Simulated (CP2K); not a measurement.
# CH6O3Sn (SMILES C[Sn](O)(O)O) at GFN1-xTB

What is the vertical ionisation energy of CH6O3Sn at GFN1-xTB? 

Program for the calculation: CP2K 2026.2.

4 further runs of the same task are left out: 2 that didn't finish, 2 set aside as unsound or not needed.

## 1. Starting point

CH6O3Sn has 11 atoms, charge 0, and is taken as a singlet. SMILES: `C[Sn](O)(O)O`. The coordinates come from a PBE0-D4/def2-TZVP relaxation. This is one conformer, not always the lowest.

Bond lengths: C1–Sn2 2.109 Å, Sn2–O3 1.959 Å, Sn2–O4 1.959 Å, Sn2–O5 1.959 Å, C1–H6 1.089 Å, C1–H7 1.089 Å, C1–H8 1.089 Å, O3–H9 0.961 Å, O4–H10 0.961 Å, O5–H11 0.961 Å. Some angles: C1–Sn2–O3 112.6°, C1–Sn2–O4 112.6°, C1–Sn2–O5 112.6°, O3–Sn2–O4 106.2°, O3–Sn2–O5 106.2°, O4–Sn2–O5 106.2°, Sn2–C1–H6 109.0°, Sn2–C1–H7 109.1°, Sn2–C1–H8 109.0°, Sn2–O3–H9 111.8°.

## 2. A single-point energy at GFN1-xTB

The input, molecule.xyz:

```xyz
11

C     -1.634780     0.821450     0.161210
Sn     0.242220    -0.121540    -0.023890
O      0.658370    -1.274060     1.505120
O      1.718000     1.160190    -0.160160
O      0.358560    -1.259930    -1.614460
H     -1.512400     1.751180     0.714920
H     -2.026840     1.031120    -0.832930
H     -2.314250     0.158830     0.695300
H      1.532360    -1.093390     1.861260
H      2.293460     0.964390    -0.904370
H      0.685300    -2.138250    -1.402000
```

The input, mol.inp:

```
&GLOBAL
    PROJECT mol
    RUN_TYPE ENERGY
    PRINT_LEVEL MEDIUM
&END

&FORCE_EVAL
    METHOD QUICKSTEP
    &DFT
        &QS
            METHOD XTB
            EPS_DEFAULT 1.0E-10
            &XTB
                GFN_TYPE TBLITE
                &TBLITE
                    METHOD GFN1
                &END
                CHECK_ATOMIC_CHARGES F
            &END
        &END
        ! cluster boundary conditions
        &POISSON
            PERIODIC NONE
            POISSON_SOLVER ANALYTIC
        &END
        &SCF
            SCF_GUESS ATOMIC
            EPS_SCF 1.0E-06
            MAX_SCF 150
            ADDED_MOS 2
            &DIAGONALIZATION
                ALGORITHM STANDARD
            &END
            &MIXING
                METHOD DIRECT_P_MIXING
                ALPHA 0.4
            &END
            &SMEAR ON
                METHOD FERMI_DIRAC
                ELECTRONIC_TEMPERATURE [K] 300
            &END
        &END
        &PRINT
            &MOMENTS
                PERIODIC F
                REFERENCE COM
                MAX_MOMENT 1
            &END
            &MO ON
                ENERGIES T
                OCCUPATION_NUMBERS T
                NDIGITS 6
                &EACH
                    QS_SCF 0
                &END
                ADD_LAST NUMERIC
            &END
            &HIRSHFELD OFF
            &END
        &END
    &END
    ! atoms, cell and kinds
    &SUBSYS
        &CELL
            ABC 20.6 19.9 19.5
            PERIODIC NONE
        &END
        &TOPOLOGY
            COORD_FILE_NAME molecule.xyz
            COORD_FILE_FORMAT XYZ
            &CENTER_COORDINATES
            &END
        &END
    &END
&END
```

Launch:

```sh
$ OMP_NUM_THREADS=1 cp2k.psmp -i mol.inp > mol.out 2>&1
```

The log of the run:

```text
CP2K| version string:                                       CP2K version 2026.2
[...]
 GLOBAL| Method name                                                        CP2K
[...]
 GLOBAL| Run type                                                         ENERGY
[...]
                             - Atoms:                                         11
[...]
                             - Spherical basis functions:                     37
[...]
 Number of electrons:                                                         32
[...]
  *** SCF run converged in    13 steps ***
[...]
  Fermi energy:                                                -0.32714333948089
[...]
 TB_DIPOLE| Moment [Debye]         -0.84922061       0.42540862       0.08287326
 TB_DIPOLE| Derivative [a.u.]       0.00000000       0.00000000       0.00000000
[...]
 ENERGY| Total FORCE_EVAL ( QS ) energy [hartree]            -21.931811852550080
[...]
```

It took 1.7 s on 1 thread of Intel Xeon at 2.70GHz, shared host; peak memory 0.19 GiB.

## 3. The doublet cation

molecule.xyz is that of step 2.

The input, qs.inp:

```
&global
  project_name qs
  run_type ENERGY
  print_level MEDIUM
&end global
&force_eval
  method QUICKSTEP
  &dft
    charge 1
    multiplicity 2
    uks T
    &qs
      method XTB
      eps_default 1.0E-10
      &xtb
        gfn_type TBLITE
        &tblite
          method GFN1
        &end tblite
        check_atomic_charges F
      &end xtb
    &end qs
    &poisson
      periodic NONE
      poisson_solver ANALYTIC
    &end poisson
    &scf
      scf_guess ATOMIC
      eps_scf 1.0E-06
      max_scf 150
      added_mos 2
      &diagonalization
        algorithm STANDARD
      &end diagonalization
      &mixing
        method DIRECT_P_MIXING
        alpha 0.4
      &end mixing
      &smear ON
        method FERMI_DIRAC
        electronic_temperature [K] 300
        fixed_magnetic_moment 1.0
      &end smear
    &end scf
    &print
      &moments
        periodic F
        reference COM
        max_moment 1
      &end moments
      &mo ON
        energies T
        occupation_numbers T
        ndigits 6
        &each
          qs_scf 0
        &end each
        add_last NUMERIC
      &end mo
      &hirshfeld OFF
      &end hirshfeld
    &end print
  &end dft
  &subsys
    &cell
      abc [angstrom] 20.6 19.9 19.5
      periodic NONE
    &end cell
    &topology
      coord_file_name molecule.xyz
      coord_file_format XYZ
      &center_coordinates
      &end center_coordinates
    &end topology
  &end subsys
&end force_eval
```

Launch:

```sh
$ OMP_NUM_THREADS=1 cp2k.psmp qs.inp > qs.out
```

The log of the run:

```text
CP2K| version string:                                       CP2K version 2026.2
[...]
 GLOBAL| Method name                                                        CP2K
[...]
 GLOBAL| Run type                                                         ENERGY
[...]
                             - Atoms:                                         11
[...]
                             - Spherical basis functions:                     37
[...]
 Number of electrons:                                                         16
[...]
  *** SCF run converged in    21 steps ***
[...]
  Fermi energy:                                                -0.63188231453280
[...]
 TB_DIPOLE| Moment [Debye]         -2.02313706       1.01487059       0.19855974
 TB_DIPOLE| Derivative [a.u.]       0.00000000       0.00000000       0.00000000
[...]
 ENERGY| Total FORCE_EVAL ( QS ) energy [hartree]            -21.344954324644956
[...]
```

Run time: 1.9 s. Hardware: 1 thread of Intel Xeon at 2.70GHz, shared host; peak memory 0.19 GiB.

## 4. Summary of results

At GFN1-xTB:

| quantity | value |
| --- | --- |
| singlet CH6O3Sn: total energy | -21.93181 Eh |
| singlet CH6O3Sn: dipole moment (from atomic charges alone) | 0.95 D |
| singlet CH6O3Sn: HOMO energy | -12.97 eV |
| singlet CH6O3Sn: LUMO energy | -8.02 eV |
| singlet CH6O3Sn: HOMO–LUMO gap | 4.95 eV |
| singlet CH6O3Sn: dispersion energy | -8.27 kJ/mol |
| doublet cation: total energy | -21.34495 Eh |
| doublet cation: HOMO energy (highest over α and β) | -19.31 eV |
| doublet cation: LUMO energy (lowest over α and β) | -18.97 eV |
| doublet cation: dispersion energy | -8.27 kJ/mol |
| vertical ionisation energy (to the doublet cation) | 15.969 eV |

In words: The vertical ionisation energy comes to 15.97 eV (1541 kJ/mol). No empirical shift is applied, and without it xTB methods put this difference several eV too high. The dipole (singlet CH6O3Sn) comes from point charges on the atoms alone, without atomic dipoles, so it is partial.
